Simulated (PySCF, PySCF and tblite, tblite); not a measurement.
# C₆H₅NO: conformers and averaged spectra, part 3 of 3

PySCF and tblite. Atoms count from 0. Earlier steps stand in the parts before.

## 10. Shieldings, conformer 1: wB97X/pcSseg-1 in tetrahydrofuran

What the job is given:

```
{"job": {"xc": "wB97X", "basis": "pcSseg-1", "solvent": "tetrahydrofuran", "kind": "nmr", "pop": false}, "charge": 0, "multiplicity": 1}
O      2.751688     1.142779    -0.363420
C      2.211848     0.139329     0.023559
C      0.747530    -0.043337     0.044152
C     -0.087894     0.984345    -0.403074
C     -1.455136     0.783044    -0.372347
C     -1.941592    -0.429676     0.100765
N     -1.151859    -1.411414     0.528196
C      0.160308    -1.224287     0.501166
H      2.786434    -0.734161     0.398286
H      0.347824     1.910627    -0.762071
H     -2.140249     1.551680    -0.709172
H     -3.009601    -0.622414     0.138837
H      0.776311    -2.046031     0.857397
```

Standard output:

```text
coarse grid: 11768 points
cycle   1  E = -361.2688799446  dE =  1.919e+00  |g| = 8.360e-01  |ddm| = 3.543e+00
cycle   2  E = -361.1964467011  dE =  7.243e-02  |g| = 1.127e+00  |ddm| = 1.943e+00
cycle   3  E = -361.4176291880  dE = -2.212e-01  |g| = 6.027e-02  |ddm| = 1.159e+00
cycle   4  E = -361.4186008360  dE = -9.716e-04  |g| = 3.674e-02  |ddm| = 1.109e-01
cycle   5  E = -361.4189429299  dE = -3.421e-04  |g| = 1.071e-02  |ddm| = 4.910e-02
cycle   6  E = -361.4189840787  dE = -4.115e-05  |g| = 3.781e-03  |ddm| = 2.144e-02
cycle   7  E = -361.4189909087  dE = -6.830e-06  |g| = 1.653e-03  |ddm| = 8.930e-03
final grid: 116312 points
cycle   8  E = -361.4803356128  dE = -1.150e-04  |g| = 4.996e-03  |ddm| = 4.516e-02
cycle   9  E = -361.4803379318  dE = -2.319e-06  |g| = 4.459e-03  |ddm| = 1.036e-02
cycle  10  E = -361.4803415416  dE = -3.610e-06  |g| = 1.112e-03  |ddm| = 3.332e-03
cycle  11  E = -361.4803418748  dE = -3.332e-07  |g| = 4.362e-04  |ddm| = 2.187e-03
cycle  12  E = -361.4803419426  dE = -6.781e-08  |g| = 1.360e-04  |ddm| = 5.549e-04
cycle  13  E = -361.4803419603  dE = -1.765e-08  |g| = 6.977e-05  |ddm| = 5.269e-04
cycle  14  E = -361.4803419623  dE = -2.007e-09  |g| = 1.872e-05  |ddm| = 1.194e-04
cycle  15  E = -361.4803419625  dE = -2.470e-10  |g| = 7.003e-06  |ddm| = 4.733e-05
converged SCF energy = -361.4803419625

GIAO shielding tensors (ppm)
atom      isotropic    diamagn.    paramagn.     s11        s22        s33       span
  0 O     -281.916     401.608    -683.524   -871.225   -375.833    401.309   1272.533
  1 C      -12.326     243.294    -255.620    -95.885    -36.018     94.924    190.809
  2 C       51.641     266.452    -214.811    -48.081     31.719    171.285    219.366
  3 C       43.428     252.111    -208.684    -71.972      8.352    193.903    265.875
  4 C       58.215     258.140    -199.924    -57.663     50.273    182.036    239.699
  5 C       24.539     252.400    -227.861    -91.834     15.962    149.490    241.323
  6 N      -78.195     332.580    -410.775   -376.657   -168.713    310.786    687.444
  7 C       25.538     249.810    -224.272    -80.380      8.041    148.952    229.332
  8 H       21.488      27.388      -5.900     18.940     21.864     23.660      4.720
  9 H       22.724      32.460      -9.736     18.859     22.514     26.800      7.940
 10 H       23.771      30.554      -6.783     20.716     23.379     27.218      6.502
 11 H       22.426      28.982      -6.556     18.682     22.159     26.437      7.755
 12 H       22.293      30.834      -8.541     19.039     21.884     25.955      6.916
```

It took 19 s on 1 thread of Arm Neoverse V2, shared host; peak memory 0.9 GiB.

In short: HOMO -10.09 eV, LUMO -0.01 eV; dipole 1.67 D.

## 11. Single-point energy, conformer 1: B3LYP/6-311G** in tetrahydrofuran

Changed since step 10:

```diff
@@ -1,2 +1,2 @@
-{"job": {"xc": "wB97X", "basis": "pcSseg-1", "solvent": "tetrahydrofuran", "kind": "nmr", "pop": false}, "charge": 0, "multiplicity": 1}
+{"job": {"xc": "B3LYP", "basis": "6-311G**", "solvent": "tetrahydrofuran", "kind": "sp"}, "charge": 0, "multiplicity": 1}
 O      2.751688     1.142779    -0.363420
```

Standard output:

```text
coarse grid: 11768 points
cycle   1  E = -361.5734362258  dE =  1.471e+00  |g| = 8.287e-01  |ddm| = 3.335e+00
cycle   2  E = -361.1410977862  dE =  4.323e-01  |g| = 1.694e+00  |ddm| = 3.204e+00
cycle   3  E = -361.7003747373  dE = -5.593e-01  |g| = 1.464e-01  |ddm| = 2.457e+00
cycle   4  E = -361.7044279303  dE = -4.053e-03  |g| = 7.341e-02  |ddm| = 1.934e-01
cycle   5  E = -361.7055941195  dE = -1.166e-03  |g| = 2.105e-02  |ddm| = 6.477e-02
cycle   6  E = -361.7056895725  dE = -9.545e-05  |g| = 5.546e-03  |ddm| = 1.584e-02
cycle   7  E = -361.7056963606  dE = -6.788e-06  |g| = 1.665e-03  |ddm| = 4.855e-03
final grid: 116312 points
cycle   8  E = -361.7078991350  dE = -2.267e-05  |g| = 6.731e-03  |ddm| = 2.925e-02
cycle   9  E = -361.7078831644  dE =  1.597e-05  |g| = 1.126e-02  |ddm| = 1.550e-02
cycle  10  E = -361.7079084207  dE = -2.526e-05  |g| = 1.886e-03  |ddm| = 1.147e-02
cycle  11  E = -361.7079090645  dE = -6.438e-07  |g| = 3.287e-04  |ddm| = 1.782e-03
cycle  12  E = -361.7079090852  dE = -2.073e-08  |g| = 1.662e-04  |ddm| = 3.547e-04
cycle  13  E = -361.7079090921  dE = -6.870e-09  |g| = 3.630e-05  |ddm| = 1.562e-04
cycle  14  E = -361.7079090924  dE = -2.922e-10  |g| = 1.047e-05  |ddm| = 3.930e-05
converged SCF energy = -361.7079090924
```

It took 8.1 s on 1 thread of Arm Neoverse V2, shared host; peak memory 0.75 GiB.

This run: HOMO -7.22 eV, LUMO -2.18 eV; dipole 1.80 D.

## 12. Shieldings, conformer 2: wB97X/pcSseg-1 in tetrahydrofuran

What the job is given:

```
{"job": {"xc": "wB97X", "basis": "pcSseg-1", "solvent": "tetrahydrofuran", "kind": "nmr", "pop": false}, "charge": 0, "multiplicity": 1}
O      2.982718    -0.796395     0.044527
C      2.211591     0.109483    -0.136148
C      0.746732    -0.030278    -0.030169
C     -0.115346     1.044780    -0.248778
C     -1.477844     0.830247    -0.130612
C     -1.929530    -0.441326     0.199565
N     -1.112152    -1.470163     0.409634
C      0.192032    -1.271995     0.298191
H      2.553006     1.133016    -0.400290
H      0.277653     2.023459    -0.505089
H     -2.183532     1.636360    -0.291810
H     -2.991922    -0.642532     0.299691
H      0.842206    -2.124170     0.473559
```

Standard output:

```text
coarse grid: 11768 points
cycle   1  E = -361.2677543887  dE =  1.920e+00  |g| = 8.362e-01  |ddm| = 3.537e+00
cycle   2  E = -361.1952404394  dE =  7.251e-02  |g| = 1.128e+00  |ddm| = 1.901e+00
cycle   3  E = -361.4165474055  dE = -2.213e-01  |g| = 6.061e-02  |ddm| = 1.137e+00
cycle   4  E = -361.4175265770  dE = -9.792e-04  |g| = 3.652e-02  |ddm| = 1.099e-01
cycle   5  E = -361.4178689630  dE = -3.424e-04  |g| = 1.035e-02  |ddm| = 4.930e-02
cycle   6  E = -361.4179084772  dE = -3.951e-05  |g| = 3.675e-03  |ddm| = 2.089e-02
cycle   7  E = -361.4179149559  dE = -6.479e-06  |g| = 1.659e-03  |ddm| = 8.784e-03
final grid: 116312 points
cycle   8  E = -361.4797793757  dE = -1.052e-04  |g| = 4.895e-03  |ddm| = 4.370e-02
cycle   9  E = -361.4797818174  dE = -2.442e-06  |g| = 4.381e-03  |ddm| = 1.034e-02
cycle  10  E = -361.4797853071  dE = -3.490e-06  |g| = 1.105e-03  |ddm| = 3.184e-03
cycle  11  E = -361.4797856543  dE = -3.471e-07  |g| = 4.375e-04  |ddm| = 2.205e-03
cycle  12  E = -361.4797857240  dE = -6.976e-08  |g| = 1.377e-04  |ddm| = 5.697e-04
cycle  13  E = -361.4797857422  dE = -1.821e-08  |g| = 6.655e-05  |ddm| = 5.388e-04
cycle  14  E = -361.4797857440  dE = -1.817e-09  |g| = 1.863e-05  |ddm| = 1.110e-04
cycle  15  E = -361.4797857443  dE = -2.289e-10  |g| = 6.837e-06  |ddm| = 4.539e-05
converged SCF energy = -361.4797857443

GIAO shielding tensors (ppm)
atom      isotropic    diamagn.    paramagn.     s11        s22        s33       span
  0 O     -280.879     400.213    -681.092   -868.060   -370.910    396.333   1264.394
  1 C      -13.459     244.100    -257.559    -96.756    -33.896     90.275    187.032
  2 C       52.692     266.386    -213.695    -44.147     29.890    172.333    216.480
  3 C       38.170     252.350    -214.180    -72.927      3.149    184.288    257.215
  4 C       58.251     257.918    -199.667    -58.180     50.635    182.298    240.478
  5 C       24.681     252.327    -227.645    -92.119     16.838    149.324    241.443
  6 N      -78.750     332.647    -411.397   -381.595   -169.354    314.700    696.295
  7 C       30.557     249.690    -219.132    -75.558     10.206    157.024    232.582
  8 H       21.484      27.709      -6.224     18.915     21.667     23.872      4.957
  9 H       23.048      31.869      -8.821     20.640     22.506     25.996      5.356
 10 H       23.777      30.389      -6.612     21.006     23.264     27.060      6.054
 11 H       22.429      28.955      -6.527     18.660     22.124     26.502      7.842
 12 H       22.020      31.386      -9.367     17.403     22.173     26.483      9.081
```

Run time: 20 s. Hardware: 1 thread of Arm Neoverse V2, shared host; peak memory 0.9 GiB.

Key values: HOMO -9.98 eV, LUMO 0.02 eV; dipole 5.27 D.

## 13. Single-point energy, conformer 2: B3LYP/6-311G** in tetrahydrofuran

Changed since step 12:

```diff
@@ -1,2 +1,2 @@
-{"job": {"xc": "wB97X", "basis": "pcSseg-1", "solvent": "tetrahydrofuran", "kind": "nmr", "pop": false}, "charge": 0, "multiplicity": 1}
+{"job": {"xc": "B3LYP", "basis": "6-311G**", "solvent": "tetrahydrofuran", "kind": "sp"}, "charge": 0, "multiplicity": 1}
 O      2.982718    -0.796395     0.044527
```

Standard output:

```text
coarse grid: 11768 points
cycle   1  E = -361.5731853269  dE =  1.472e+00  |g| = 8.282e-01  |ddm| = 3.328e+00
cycle   2  E = -361.1419485282  dE =  4.312e-01  |g| = 1.693e+00  |ddm| = 3.067e+00
cycle   3  E = -361.6998199758  dE = -5.579e-01  |g| = 1.481e-01  |ddm| = 2.357e+00
cycle   4  E = -361.7039400732  dE = -4.120e-03  |g| = 7.452e-02  |ddm| = 1.931e-01
cycle   5  E = -361.7051761524  dE = -1.236e-03  |g| = 2.061e-02  |ddm| = 6.480e-02
cycle   6  E = -361.7052718472  dE = -9.569e-05  |g| = 5.232e-03  |ddm| = 1.718e-02
cycle   7  E = -361.7052778709  dE = -6.024e-06  |g| = 1.768e-03  |ddm| = 4.635e-03
final grid: 116312 points
cycle   8  E = -361.7073931155  dE = -2.386e-05  |g| = 7.090e-03  |ddm| = 3.261e-02
cycle   9  E = -361.7073739093  dE =  1.921e-05  |g| = 1.217e-02  |ddm| = 1.729e-02
cycle  10  E = -361.7074032825  dE = -2.937e-05  |g| = 1.770e-03  |ddm| = 1.202e-02
cycle  11  E = -361.7074038565  dE = -5.740e-07  |g| = 3.494e-04  |ddm| = 1.697e-03
cycle  12  E = -361.7074038779  dE = -2.143e-08  |g| = 1.907e-04  |ddm| = 4.093e-04
cycle  13  E = -361.7074038865  dE = -8.574e-09  |g| = 3.697e-05  |ddm| = 1.869e-04
cycle  14  E = -361.7074038868  dE = -2.822e-10  |g| = 1.091e-05  |ddm| = 4.260e-05
converged SCF energy = -361.7074038868
```

Wall time 8.2 s (1 thread of Arm Neoverse V2, shared host); peak memory 0.75 GiB.

In short: HOMO -7.14 eV, LUMO -2.16 eV; dipole 5.04 D.

## 14. The ensemble: properties at wB97X/pcSseg-1 in tetrahydrofuran

What the job is given:

```
{"job": {"study": "conf", "smiles": "O=Cc1cccnc1", "search": {"seed": 3144, "n_embed": 60, "ff_keep": 14, "window": 3.0, "nmax": 5, "temps": [200, 250, 298.15, 350, 400], "t_ref": 298.15, "order": 0.001}, "level": {"nmr": {"xc": "wB97X", "basis": "pcSseg-1", "solvent": "tetrahydrofuran"}, "sp": {"xc": "B3LYP", "basis": "6-311G**", "solvent": "tetrahydrofuran"}, "alter": {"geometry": "GFN1-xTB"}, "change": "wB97X/pcSseg-1; solvent tetrahydrofuran; energies B3LYP/6-311G**; GFN1-xTB geometries", "top": 4}, "kind": "conf"}, "charge": 0, "multiplicity": 1}
O      2.751688     1.142779    -0.363420
C      2.211848     0.139329     0.023559
C      0.747530    -0.043337     0.044152
C     -0.087894     0.984345    -0.403074
C     -1.455136     0.783044    -0.372347
C     -1.941592    -0.429676     0.100765
N     -1.151859    -1.411414     0.528196
C      0.160308    -1.224287     0.501166
H      2.786434    -0.734161     0.398286
H      0.347824     1.910627    -0.762071
H     -2.140249     1.551680    -0.709172
H     -3.009601    -0.622414     0.138837
H      0.776311    -2.046031     0.857397
```

Standard output:

```text
conformer  sym    E(xTB)   E(DFT)   G(298.15 K)  weight  dipole/D
    1     Cs      0.000    0.000    0.000   0.6165    1.800
    2     Cs      0.274    0.319    0.281   0.3835    5.035

mean shielding (ppm) by class
class atoms           200 K      250 K   298.15 K      350 K      400 K
  0 O  0           -281.574   -281.541   -281.518   -281.501   -281.488
  1 C  1              -12.7    -12.736    -12.761     -12.78    -12.794
  2 C  2             51.988     52.022     52.044     52.062     52.075
  3 C  3             41.692     41.524     41.411     41.323     41.258
  4 C  4             58.227     58.228     58.229      58.23      58.23
  5 C  5             24.586     24.591     24.594     24.596     24.598
  6 N  6            -78.378    -78.396    -78.408    -78.417    -78.424
  7 C  7             27.195     27.355     27.463     27.547     27.609
  8 H  8             21.487     21.487     21.487     21.487     21.486
  9 H  9             22.831     22.841     22.848     22.854     22.858
 10 H  10            23.773     23.773     23.773     23.773     23.773
 11 H  11            22.427     22.427     22.427     22.427     22.427
 12 H  12            22.203     22.194     22.188     22.184      22.18
```

Wall time 56 s (1 thread of Arm Neoverse V2, shared host). This counts the runs that the step sums up.

Against the first level, at 298 K (shieldings, ppm; largest changes first):

```
atoms  PBE0/pcSseg-1 in chloroform  wB97X/pcSseg-1 in tetrahydrofuran  change
   O0                       -300.6                             -281.5   +19.1
   N6                        -80.7                              -78.4    +2.3
   C4                         56.8                               58.2    +1.5
   C3                         42.0                               41.4    -0.6
   C1                        -12.3                              -12.8    -0.4
   C5                         25.0                               24.6    -0.4
   C2                         51.8                               52.0    +0.3
   C7                         27.3                               27.5    +0.2
   H9                        22.99                              22.85   -0.14
   H8                        21.38                              21.49   +0.11
```

Weights: from PBE0/pcSseg-1 in chloroform energies 1: 65 %, 2: 35 %; from B3LYP/6-311G** in tetrahydrofuran energies 1: 62 %, 2: 38 % (with a dispersion term where the level has one and the same thermal terms, so they don't follow from the SCF energies alone).

## 15. Summary of results

What follows sums up all 3 parts.

| quantity | value |
| --- | --- |
| conformers | 2; the first in weight is no. 1 (Cs), 65 % at 298 K |
| root-mean-square dipole | 3.34 D |
| averaged 13C shifts (PBE0/pcSseg-1 in chloroform) | 199.9, 162.6, 160.3, 145.5, 135.8, 130.8 ppm |
| averaged 1H shifts (PBE0/pcSseg-1 in chloroform) | 10.32, 9.41, 9.25, 8.71, 7.96 ppm |

**Reading.** Conformer 1 leads with 65 % at 298 K, and its share goes from 72 % at 200 K to 62 % at 400 K. Among conformers over 5 %, C3 differs by 6.4 ppm, while the average moves by 0.7 ppm from 200 to 400 K. Going from PBE0/pcSseg-1 in chloroform to wB97X/pcSseg-1 in tetrahydrofuran moves O0 most, by 19.1 ppm of raw shielding (the geometries differ too); the energies behind both averages, dispersion terms included where typed, rank the same conformer first.
